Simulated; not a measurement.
# CH5AlOSe: atomisation energy, by script

How much energy holds CH5AlOSe together? The task is an atomisation energy, for CH5AlOSe.

Computed with the Python package of the program. Level of theory: r2SCAN0/6-31G*.

**1. The structure**

Bond lengths: Al1–O2 1.837 Å, O2–C3 1.379 Å, C3–Se4 1.956 Å, Al1–H5 1.600 Å, Al1–H6 1.649 Å, C3–H7 1.099 Å, C3–H8 1.181 Å, Se4–H9 1.603 Å. Angles: Al1–O2–C3 110.4°, O2–Al1–H5 121.9°, O2–Al1–H6 119.5°, H5–Al1–H6 118.4°, O2–C3–Se4 113.1°, O2–C3–H7 111.5°, O2–C3–H8 113.5°, Se4–C3–H7 107.6°, Se4–C3–H8 106.1°, H7–C3–H8 104.4°, C3–Se4–H9 89.8°.

No structure file is read: the coordinates are typed or built in the script.

**2. The code**

tae.py

```python
from collections import Counter

import dft as az


def energy(molecule, charge=0, unpaired=0):
    calc = (
        molecule.calculation()
        .basis(gaussian="6-31G*")
        .functional("r2scan0")
    )
    if charge:
        calc = calc.charge(charge)
    if unpaired:
        calc = calc.spin("collinear", total=unpaired)
    return calc.run(threads=1).report["free_energy_ev"]

geometry_ang = [
    ("Al", (0.0049, 1.2889, -1.1449)),
    ("O", (-0.6764, -0.3317, -0.6108)),
    ("C", (0.2155, -0.9778, 0.219)),
    ("Se", (0.0978, -0.3877, 2.0798)),
    ("H", (0.8336, 1.4502, -2.5041)),
    ("H", (-0.3531, 2.6459, -0.2786)),
    ("H", (0.0632, -2.0657, 0.2043)),
    ("H", (1.3442, -0.8351, -0.0997)),
    ("H", (-1.4411, -0.8332, 2.118)),
]
geometry = az.Crystal.molecule()
for symbol, xyz in geometry_ang:
    geometry = geometry.atom(symbol, xyz)

unpaired = {"Al": 1, "O": 2, "C": 2, "Se": 2, "H": 1}
counts = Counter(site.symbol for site in geometry.cartesian_sites)
atom_energy = {s: energy(az.Crystal.molecule().atom(s, (0, 0, 0)), 0, unpaired[s]) for s in counts}
whole = energy(geometry, 0, 0)
for s, e in atom_energy.items():
    print(f"{s:2s} x{counts[s]}  {e:14.5f} eV")
print(f"CH5AlOSe: {whole:.5f} eV")
split = sum(counts[s] * e for s, e in atom_energy.items()) - whole
print(f"atomisation energy (no zero-point term): {96.485332 * split:.1f} kJ/mol, {split / sum(counts.values()):.3f} eV an atom")
```

**3. What the engine is handed**

The package turns the script's settings into the engine's input (first run):

```yaml
crystal:
  periodic: [false, false, false]
  atoms:
    - { symbol: Al, position_ang: [0.0, 0.0, 0.0] }
basis:
  gaussian:
    orbitals: "6-31G*"
hamiltonian:
  xc: r2scan0
magnetization:
  spin_polarized: true
  initial_magnetization: 1.0
```

**4. Running it**

Command:

```sh
$ python tae.py
```

Log:

```text
Al x1     -6593.60203 eV
O  x1     -2041.46916 eV
C  x1     -1029.18038 eV
Se x1    -65339.30596 eV
H  x5       -13.55743 eV
CH5AlOSe: -75099.56959 eV
atomisation energy (no zero-point term): 2723.3 kJ/mol, 3.136 eV an atom
```

Wall time 9.4 s (1 thread of Arm Neoverse V2, shared host); peak memory 0.28 GiB.

**5. Inputs of later runs**

The engine's inputs for some of the other runs:

Run 4, against run 1:

```diff
@@ -4 +4 @@
-    - { symbol: Al, position_ang: [0.0, 0.0, 0.0] }
+    - { symbol: Se, position_ang: [0.0, 0.0, 0.0] }
@@ -12 +12 @@
-  initial_magnetization: 1.0
+  initial_magnetization: 2.0
```

Run 5, against run 1:

```diff
@@ -4 +4 @@
-    - { symbol: Al, position_ang: [0.0, 0.0, 0.0] }
+    - { symbol: H, position_ang: [0.0, 0.0, 0.0] }
```

Run 6, against run 1:

```diff
@@ -4 +4,9 @@
-    - { symbol: Al, position_ang: [0.0, 0.0, 0.0] }
+    - { symbol: Al, position_ang: [0.0049, 1.2889, -1.1449] }
+    - { symbol: O, position_ang: [-0.6764, -0.3317, -0.6108] }
+    - { symbol: C, position_ang: [0.2155, -0.9778, 0.219] }
+    - { symbol: Se, position_ang: [0.0978, -0.3877, 2.0798] }
+    - { symbol: H, position_ang: [0.8336, 1.4502, -2.5041] }
+    - { symbol: H, position_ang: [-0.3531, 2.6459, -0.2786] }
+    - { symbol: H, position_ang: [0.0632, -2.0657, 0.2043] }
+    - { symbol: H, position_ang: [1.3442, -0.8351, -0.0997] }
+    - { symbol: H, position_ang: [-1.4411, -0.8332, 2.118] }
@@ -10,3 +17,0 @@
-magnetization:
-  spin_polarized: true
-  initial_magnetization: 1.0
```

Lines on the test bed's own set-up are left out of the output.

**6. The engine's runs**

One row for each of the 6 runs:

```csv
run,system,unpaired or total moment,energy (eV),<S²>,SCF cycles,CPU time (s)
1,Al,1,-6593.6020,0.76,12,0.6
2,O,2,-2041.4692,2.00,12,0.37
3,C,2,-1029.1804,2.00,11,0.35
4,Se,2,-65339.3060,2.00,14,1.1
5,H,1,-13.5574,0.75,8,0.23
6,CH5AlOSe,not set,-75099.5696,0.00,17,6.3
```

Totals carry meaning only in balanced differences at one level of theory.

**7. Summary of results**

| quantity | value |
| --- | --- |
| atomisation energy, no zero point | 2723.3 kJ/mol |
| runs compared | 6 |

Zero-point motion and spin-orbit terms of the atoms are left out, and both would lower it. 2723.3 kJ/mol from the electronic energies, without the zero-point term. Reading the output:
- The geometry is a force-field or estimated start, not a minimum of this method, and the basis set is short of its limit. All parts are taken at fixed geometry, without zero-point energy.
- The spin-orbit lowering of heavy atoms is left out.
